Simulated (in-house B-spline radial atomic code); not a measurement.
**W²⁺: excited configurations**

Wanted: excitation energies of W²⁺ as differences of total energies (ΔSCF).

Method: scalar-relativistic (spin-free one-electron X2C) AM05, spin-polarised, spherical fractional occupations, Fermi nucleus, basis-set limit. Code: in-house B-spline radial atomic code version 1.

## Step 1: What is computed

```
element       : tungsten (Z = 74)
charge        : +2
electrons     : 72
configuration : [Xe] 4f14 5d4
Hamiltonian   : scalar-relativistic (X2C)
nucleus       : Fermi, rms radius 5.366 fm
```

Outer shells as boxes (Hund's rule):

[Xe] 4f14 5d4
```
[Xe] core
4f [↑↓][↑↓][↑↓][↑↓][↑↓][↑↓][↑↓]
5d [↑ ][↑ ][↑ ][↑ ][  ]
```

Where spins are not typed, each open shell is filled with up spins first.

Input settings:

```ini
Z = 74
electrons = 72.0
configuration = [Xe] 4f14 5d4
hamiltonian = x2c
method = am05
spin_polarised = True
nucleus = fermi
rms_radius = 5.3658
mass_number = 184
atomic_mass = 183.95093318
speed_of_light = 137.035999084
```

The reference is known from an earlier run: -16132.985855 hartree in all. Up to eight levels, counted from the top:

```csv
orbital,occupation,energy (eV),<r> (bohr)
4d down,5,-253.28,0.5117
5s up,1,-95.422,1.072
5s down,1,-93.813,1.064
5p up,3,-60.221,1.251
5p down,3,-58.040,1.238
4f up,7,-49.305,0.6102
4f down,7,-48.918,0.6054
5d up,4,-20.937,1.862
```

## Step 2: [Xe] 4f13 5d5

The settings differ from step 1 so:

```diff
@@ -2,3 +2,3 @@
 electrons = 72.0
-configuration = [Xe] 4f14 5d4
+configuration = [Xe] 4f13 5d5
 hamiltonian = x2c
```

From the run's result record (rounded, not every field):

```text
{
  "status": "converged",
  "scf [iteration, energy, orbital gradient]": [
    [1, -16130.6765695, 0.505],
    [2, -16131.6632406, 0.0727],
    [3, -16131.8147048, 0.0261],
    [4, -16131.8299497, 0.00873],
    [5, -16131.8301359, 0.00742],
    [6, -16131.8316344, 0.0033],
    [7, -16131.8318443, 0.00032],
    [8, -16131.8318474, 0.00011],
    [9, -16131.8318479, 1.96e-06],
    [10, -16131.8318479, 1.39e-07]
  ],
  "energy [hartree]": {"total": -16131.8318478, "kinetic": 18178.3987437, "nuclear": -40256.9119724, "coulomb": 6264.55510138, "xc": -317.873720443},
  "orbitals [hartree, bohr; first row names the columns]": [
    ["name", "occ", "eps", "<r>"],
    ["1s up", 1.0, -2543.7978, 0.017557],
    ["1s down", 1.0, -2543.798, 0.017557],
    ["2s up", 1.0, -439.88596, 0.076828],
    ["2s down", 1.0, -439.87543, 0.076827],
    ["2p up", 3.0, -386.31451, 0.068901],
    ["2p down", 3.0, -386.30604, 0.0689],
    ["3s up", 1.0, -102.12207, 0.20078],
    ["3s down", 1.0, -102.09494, 0.20076],
    ["3p up", 3.0, -86.167054, 0.20072],
    ["3p down", 3.0, -86.139592, 0.20068],
    ["3d up", 5.0, -67.149458, 0.18244],
    ["3d down", 5.0, -67.124642, 0.1824],
    ["4s up", 1.0, -21.832704, 0.44913],
    ["4s down", 1.0, -21.783448, 0.44919],
    ["4p up", 3.0, -16.555155, 0.47626],
    ["4p down", 3.0, -16.507328, 0.47631],
    ["4d up", 5.0, -9.705939, 0.50929],
    ["4d down", 5.0, -9.6575339, 0.50922],
    ["5s up", 1.0, -3.6783054, 1.0565],
    ["5s down", 1.0, -3.5847298, 1.0494],
    ["5p up", 3.0, -2.3458858, 1.2253],
    ["5p down", 3.0, -2.2328663, 1.2142],
    ["4f up", 7.0, -2.1710435, 0.59181],
    ["4f down", 6.0, -2.115406, 0.58885],
    ["5d up", 5.0, -0.83285187, 1.7773]
  ],
  "sum_r [bohr^k]": {"-1": 562.6276, "1": 38.86761, "2": 42.46225},
  "energy_minus_base [hartree]": 1.15400667
}
```

Run time: 0.2 s. Hardware: 1 thread, shared host.

energy_minus_base is the energy less that of the reference run.

## Step 3: [Xe] 4f13 5d4 5f1

The settings differ from step 2 so:

```diff
@@ -2,3 +2,3 @@
 electrons = 72.0
-configuration = [Xe] 4f13 5d5
+configuration = [Xe] 4f13 5d4 5f1
 hamiltonian = x2c
```

Result record:

```text
{
  "status": "converged",
  "scf [iteration, energy, orbital gradient]": [
    [1, -16129.8273842, 0.505],
    [2, -16130.8872858, 0.0626],
    [3, -16131.0788455, 0.0263],
    [4, -16131.0969944, 0.00834],
    [5, -16131.0978715, 0.00718],
    [6, -16131.0991447, 0.00304],
    [7, -16131.0993164, 0.000284],
    [8, -16131.0993195, 8e-05],
    [9, -16131.0993198, 1.14e-05],
    [10, -16131.0993198, 5.26e-07]
  ],
  "energy [hartree]": {"total": -16131.0993198, "kinetic": 18177.7380115, "nuclear": -40236.2890122, "coulomb": 6244.94580385, "xc": -317.494122933},
  "orbitals [hartree, bohr; first row names the columns]": [
    ["name", "occ", "eps", "<r>"],
    ["1s up", 1.0, -2544.0777, 0.017557],
    ["1s down", 1.0, -2544.078, 0.017557],
    ["2s up", 1.0, -440.16736, 0.076828],
    ["2s down", 1.0, -440.15785, 0.076827],
    ["2p up", 3.0, -386.59605, 0.068901],
    ["2p down", 3.0, -386.5884, 0.0689],
    ["3s up", 1.0, -102.40023, 0.20078],
    ["3s down", 1.0, -102.3734, 0.20075],
    ["3p up", 3.0, -86.44523, 0.20072],
    ["3p down", 3.0, -86.418094, 0.20068],
    ["3d up", 5.0, -67.428115, 0.18243],
    ["3d down", 5.0, -67.403932, 0.1824],
    ["4s up", 1.0, -22.109684, 0.44913],
    ["4s down", 1.0, -22.0612, 0.44919],
    ["4p up", 3.0, -16.832181, 0.47626],
    ["4p down", 3.0, -16.785111, 0.47632],
    ["4d up", 5.0, -9.9829346, 0.50926],
    ["4d down", 5.0, -9.9354769, 0.50923],
    ["5s up", 1.0, -3.9425451, 1.0525],
    ["5s down", 1.0, -3.8574265, 1.0465],
    ["5p up", 3.0, -2.5989081, 1.2142],
    ["5p down", 3.0, -2.4971541, 1.205],
    ["4f up", 7.0, -2.4463227, 0.59055],
    ["4f down", 6.0, -2.3926204, 0.58819],
    ["5d up", 4.0, -1.042645, 1.6949],
    ["5f up", 1.0, -0.24214889, 5.0872]
  ],
  "sum_r [bohr^k]": {"-1": 562.349, "1": 41.76703, "2": 66.63693},
  "energy_minus_base [hartree]": 1.88653474
}
```

It took 0.2 s on 1 thread, shared host.

## Step 4: Configuration [Kr] 4d9 4f14 5s2 5p6 5d4 6s1

The settings differ from step 3 so:

```diff
@@ -2,3 +2,3 @@
 electrons = 72.0
-configuration = [Xe] 4f13 5d4 5f1
+configuration = [Kr] 4d9 4f14 5s2 5p6 5d4 6s1
 hamiltonian = x2c
```

Result record:

```text
{
  "status": "converged",
  "scf [iteration, energy, orbital gradient]": [
    [1, -16123.0234242, 0.501],
    [2, -16123.9994979, 0.0638],
    [3, -16124.173791, 0.0301],
    [4, -16124.1917566, 0.00987],
    [5, -16124.1913106, 0.0103],
    [6, -16124.1938306, 0.00323],
    [7, -16124.1940102, 0.000288],
    [8, -16124.1940126, 8.98e-05],
    [9, -16124.1940128, 1.29e-06],
    [10, -16124.1940128, 1.04e-07]
  ],
  "energy [hartree]": {"total": -16124.1940128, "kinetic": 18170.734099, "nuclear": -40227.5097659, "coulomb": 6249.96493171, "xc": -317.383277638},
  "orbitals [hartree, bohr; first row names the columns]": [
    ["name", "occ", "eps", "<r>"],
    ["1s up", 1.0, -2544.2086, 0.017557],
    ["1s down", 1.0, -2544.2067, 0.017557],
    ["2s up", 1.0, -440.27398, 0.07682],
    ["2s down", 1.0, -440.23889, 0.076819],
    ["2p up", 3.0, -386.71086, 0.068893],
    ["2p down", 3.0, -386.68193, 0.068891],
    ["3s up", 1.0, -102.32747, 0.20072],
    ["3s down", 1.0, -102.30784, 0.20071],
    ["3p up", 3.0, -86.375293, 0.20064],
    ["3p down", 3.0, -86.354321, 0.20062],
    ["3d up", 5.0, -67.384259, 0.18231],
    ["3d down", 5.0, -67.354809, 0.18231],
    ["4s up", 1.0, -22.0135, 0.44896],
    ["4s down", 1.0, -21.954373, 0.44904],
    ["4p up", 3.0, -16.734814, 0.47597],
    ["4p down", 3.0, -16.67714, 0.47609],
    ["4d up", 5.0, -9.8837799, 0.50865],
    ["4d down", 4.0, -9.8262925, 0.50878],
    ["4f up", 7.0, -2.3284354, 0.5888],
    ["4f down", 7.0, -2.2723934, 0.58681],
    ["5s up", 1.0, -3.8010843, 1.0518],
    ["5s down", 1.0, -3.7214895, 1.0454],
    ["5p up", 3.0, -2.4566593, 1.2161],
    ["5p down", 3.0, -2.358942, 1.2044],
    ["5d up", 4.0, -0.91499813, 1.7348],
    ["6s up", 1.0, -0.81029956, 2.6236]
  ],
  "sum_r [bohr^k]": {"-1": 562.2328, "1": 39.51404, "2": 45.59351},
  "energy_minus_base [hartree]": 8.79184167
}
```

Wall time 0.23 s (1 thread, shared host).

Radial density 4πr²n(r) and outer radial functions P(r) = rR(r):

```csv
r (bohr),4πr²n,4d down,5d up
0.00199,29.53,0.0001,0.0000
0.00311,48.51,0.0004,0.0001
0.00484,72.80,0.0014,0.0004
0.00755,95.88,0.0046,0.0013
0.0118,104.3,0.0147,0.0042
0.0183,93.67,0.0438,0.0126
0.0286,92.91,0.1240,0.0357
0.0446,126.5,0.3084,0.0886
0.0695,127.2,0.6271,0.1792
0.108,104.4,0.9058,0.2540
0.169,122.6,0.6088,0.1539
0.263,68.39,-0.5531,-0.1877
0.410,75.06,-1.5275,-0.3762
0.640,40.24,-1.1792,0.0308
0.997,17.58,-0.3691,0.6482
1.55,7.325,-0.0407,0.8187
2.42,1.832,-0.0010,0.5092
3.78,0.2444,0.0000,0.1497
5.89,0.004985,0.0000,0.0154
9.18,4.803e-06,0.0000,0.0003
```

Clear maxima of the radial density (full grid of the record): 0.012, 0.056, 0.17, 0.41 bohr.

X-ray form factor of the spherical density:

```csv
sinθ/λ (1/Å),f (electrons)
0,72.000
0.1,68.942
0.2,62.251
0.3,55.179
0.4,48.836
0.6,38.731
0.8,31.283
1,25.651
1.4,18.611
1.8,15.079
2.5,11.050
4,5.815
6,3.917
```

## Step 5: Configuration [Xe] 4f14 5d3 6s1

The settings differ from step 4 so:

```diff
@@ -2,3 +2,3 @@
 electrons = 72.0
-configuration = [Kr] 4d9 4f14 5s2 5p6 5d4 6s1
+configuration = [Xe] 4f14 5d3 6s1
 hamiltonian = x2c
```

Result record:

```text
{
  "status": "converged",
  "scf [iteration, energy, orbital gradient]": [
    [1, -16131.856606, 0.505],
    [2, -16132.4146268, 0.161],
    [3, -16132.8477414, 0.0687],
    [4, -16132.9262043, 0.0253],
    [5, -16132.9003156, 0.0451],
    [6, -16132.939767, 0.00165],
    [7, -16132.9398163, 0.000244],
    [8, -16132.9398171, 5.24e-05],
    [9, -16132.9398172, 2.63e-06],
    [10, -16132.9398172, 9.51e-08]
  ],
  "energy [hartree]": {"total": -16132.9398172, "kinetic": 18179.2014938, "nuclear": -40274.6086856, "coulomb": 6280.68535489, "xc": -318.21798031},
  "orbitals [hartree, bohr; first row names the columns]": [
    ["name", "occ", "eps", "<r>"],
    ["1s up", 1.0, -2543.5589, 0.017557],
    ["1s down", 1.0, -2543.5581, 0.017557],
    ["2s up", 1.0, -439.61802, 0.076825],
    ["2s down", 1.0, -439.61228, 0.076824],
    ["2p up", 3.0, -386.05175, 0.068897],
    ["2p down", 3.0, -386.04706, 0.068897],
    ["3s up", 1.0, -101.78858, 0.20076],
    ["3s down", 1.0, -101.78618, 0.20075],
    ["3p up", 3.0, -85.834556, 0.20069],
    ["3p down", 3.0, -85.831985, 0.20068],
    ["3d up", 5.0, -66.824636, 0.18239],
    ["3d down", 5.0, -66.820599, 0.18239],
    ["4s up", 1.0, -21.530884, 0.44991],
    ["4s down", 1.0, -21.525716, 0.44991],
    ["4p up", 3.0, -16.266157, 0.47751],
    ["4p down", 3.0, -16.26103, 0.47748],
    ["4d up", 5.0, -9.4332256, 0.51193],
    ["4d down", 5.0, -9.4269251, 0.51173],
    ["5s up", 1.0, -3.6171085, 1.0686],
    ["5s down", 1.0, -3.5667163, 1.0616],
    ["5p up", 3.0, -2.3144482, 1.2433],
    ["5p down", 3.0, -2.2456497, 1.2301],
    ["4f up", 7.0, -1.929584, 0.609],
    ["4f down", 7.0, -1.9166393, 0.60488],
    ["5d up", 3.0, -0.84537709, 1.8188],
    ["6s up", 1.0, -0.78677756, 2.6848]
  ],
  "sum_r [bohr^k]": {"-1": 562.8674, "1": 39.10337, "2": 44.88158},
  "energy_minus_base [hartree]": 0.0460372824
}
```

Wall time 0.21 s (1 thread, shared host).

## Step 6: Configuration 1s2 2s2 2p6 3s2 3p6 3d10 4s2 4p6 4d4,5 4f14 5s2 5p6 5d0,4 6p1,0

In configurations, two counts after a shell (as in p1,2) give the electrons with spin up and with spin down.

The settings differ from step 5 so:

```diff
@@ -2,3 +2,3 @@
 electrons = 72.0
-configuration = [Xe] 4f14 5d3 6s1
+configuration = 1s2 2s2 2p6 3s2 3p6 3d10 4s2 4p6 4d4,5 4f14 5s2 5p6 5d0,4 6p1,0
 hamiltonian = x2c
```

Result record:

```text
{
  "status": "converged",
  "scf [iteration, energy, orbital gradient]": [
    [1, -16122.6665412, 0.501],
    [2, -16123.6975955, 0.063],
    [3, -16123.8675334, 0.0298],
    [4, -16123.8854688, 0.00962],
    [5, -16123.8854112, 0.00991],
    [6, -16123.8877188, 0.00318],
    [7, -16123.8878889, 0.000281],
    [8, -16123.887891, 8.55e-05],
    [9, -16123.8878913, 7.86e-06],
    [10, -16123.8878913, 3.55e-07]
  ],
  "energy [hartree]": {"total": -16123.8878913, "kinetic": 18170.2298087, "nuclear": -40222.7532799, "coulomb": 6245.90313309, "xc": -317.267553201},
  "orbitals [hartree, bohr; first row names the columns]": [
    ["name", "occ", "eps", "<r>"],
    ["1s up", 1.0, -2544.2661, 0.017557],
    ["1s down", 1.0, -2544.2665, 0.017557],
    ["2s up", 1.0, -440.29579, 0.076819],
    ["2s down", 1.0, -440.33037, 0.07682],
    ["2p up", 3.0, -386.73883, 0.068891],
    ["2p down", 3.0, -386.76712, 0.068893],
    ["3s up", 1.0, -102.36512, 0.20071],
    ["3s down", 1.0, -102.38405, 0.20072],
    ["3p up", 3.0, -86.411588, 0.20062],
    ["3p down", 3.0, -86.431846, 0.20064],
    ["3d up", 5.0, -67.411906, 0.18231],
    ["3d down", 5.0, -67.440751, 0.18231],
    ["4s up", 1.0, -22.011995, 0.44904],
    ["4s down", 1.0, -22.070055, 0.44895],
    ["4p up", 3.0, -16.734808, 0.47609],
    ["4p down", 3.0, -16.791255, 0.47596],
    ["4d up", 4.0, -9.8840109, 0.50879],
    ["4d down", 5.0, -9.9399923, 0.50863],
    ["4f up", 7.0, -2.330233, 0.58686],
    ["4f down", 7.0, -2.3843774, 0.58866],
    ["5s up", 1.0, -3.7796288, 1.0455],
    ["5s down", 1.0, -3.8564729, 1.0516],
    ["5p up", 3.0, -2.4174115, 1.2052],
    ["5p down", 3.0, -2.511117, 1.2135],
    ["5d down", 4.0, -0.95595653, 1.7023],
    ["6p up", 1.0, -0.5461142, 3.3835]
  ],
  "sum_r [bohr^k]": {"-1": 562.1669, "1": 40.1372, "2": 50.06817},
  "energy_minus_base [hartree]": 9.09796327
}
```

It took 0.22 s on 1 thread, shared host.

## Step 7: 1s2 2s2 2p6 3s2 3p6 3d10 4s2 4p6 4d10 4f6,7 5s2 5p6 5d4,0 5f0,1

The settings differ from step 6 so:

```diff
@@ -2,3 +2,3 @@
 electrons = 72.0
-configuration = 1s2 2s2 2p6 3s2 3p6 3d10 4s2 4p6 4d4,5 4f14 5s2 5p6 5d0,4 6p1,0
+configuration = 1s2 2s2 2p6 3s2 3p6 3d10 4s2 4p6 4d10 4f6,7 5s2 5p6 5d4,0 5f0,1
 hamiltonian = x2c
```

Result record:

```text
{
  "status": "converged",
  "scf [iteration, energy, orbital gradient]": [
    [1, -16129.8021086, 0.504],
    [2, -16130.8946358, 0.0607],
    [3, -16131.0557469, 0.0254],
    [4, -16131.070424, 0.00799],
    [5, -16131.0711858, 0.00662],
    [6, -16131.0722363, 0.00308],
    [7, -16131.0723998, 0.000252],
    [8, -16131.0724016, 7.18e-05],
    [9, -16131.0724019, 4.15e-06],
    [10, -16131.0724019, 4.88e-07]
  ],
  "energy [hartree]": {"total": -16131.0724019, "kinetic": 18177.7064339, "nuclear": -40235.0599078, "coulomb": 6243.74137536, "xc": -317.460303324},
  "orbitals [hartree, bohr; first row names the columns]": [
    ["name", "occ", "eps", "<r>"],
    ["1s up", 1.0, -2544.0943, 0.017557],
    ["1s down", 1.0, -2544.0945, 0.017557],
    ["2s up", 1.0, -440.18277, 0.076827],
    ["2s down", 1.0, -440.17555, 0.076827],
    ["2p up", 3.0, -386.61175, 0.0689],
    ["2p down", 3.0, -386.60583, 0.0689],
    ["3s up", 1.0, -102.39349, 0.20076],
    ["3s down", 1.0, -102.41312, 0.20078],
    ["3p up", 3.0, -86.438479, 0.20069],
    ["3p down", 3.0, -86.45784, 0.20071],
    ["3d up", 5.0, -67.426543, 0.1824],
    ["3d down", 5.0, -67.438498, 0.18244],
    ["4s up", 1.0, -22.085914, 0.44918],
    ["4s down", 1.0, -22.118832, 0.44914],
    ["4p up", 3.0, -16.809648, 0.47635],
    ["4p down", 3.0, -16.841608, 0.47623],
    ["4d up", 5.0, -9.961604, 0.50949],
    ["4d down", 5.0, -9.9909377, 0.50902],
    ["4f up", 6.0, -2.4267942, 0.59233],
    ["4f down", 7.0, -2.44675, 0.58665],
    ["5s up", 1.0, -3.9455692, 1.0541],
    ["5s down", 1.0, -3.8908877, 1.0449],
    ["5p up", 3.0, -2.6061623, 1.2161],
    ["5p down", 3.0, -2.5263131, 1.2026],
    ["5d up", 4.0, -1.0531018, 1.6908],
    ["5f down", 1.0, -0.23940637, 5.476]
  ],
  "sum_r [bohr^k]": {"-1": 562.3324, "1": 42.13546, "2": 70.57954},
  "energy_minus_base [hartree]": 1.91345266
}
```

Run time: 0.2 s. Hardware: 1 thread, shared host.

## Step 8: The excitation energies

| net move | configuration | 2|M_S|+1 | energy above the reference (eV) | largest <r> (bohr) |
| --- | --- | --- | --- | --- |
| 5d → 6s | [Xe] 4f14 5d3 6s1 | 5 | 1.253 | 2.68 |
| 4f → 5d | [Xe] 4f13 5d5 | 7 | 31.402 | 1.78 |
| 4f → 5f | [Xe] 4f13 5d4 5f1 | 7 | 51.335 | 5.09 |
| 4f → 5f, spins typed | 1s2 2s2 2p6 3s2 3p6 3d10 4s2 4p6 4d10 4f6,7 5s2 5p6 5d4,0 5f0,1 | 3 | 52.068 | 5.48 |
| 4d → 6s | [Kr] 4d9 4f14 5s2 5p6 5d4 6s1 | 7 | 239.24 | 2.62 |
| 4d → 6p, spins typed | 1s2 2s2 2p6 3s2 3p6 3d10 4s2 4p6 4d4,5 4f14 5s2 5p6 5d0,4 6p1,0 | 5 | 247.57 | 3.38 |

**Reading.** At the bottom stands 5d → 6s (1.253 eV), at the top 4d → 6p, spins typed (247.57 eV). 4 of them lie more than 60 % above minus the reference's highest level (20.937 eV), in the range where a state can decay by emitting an electron. The reference has 2|M_S|+1 = 5; 4 of the configurations differ from it in spin. These are spherical averages at the typed spins, not spectroscopic levels.
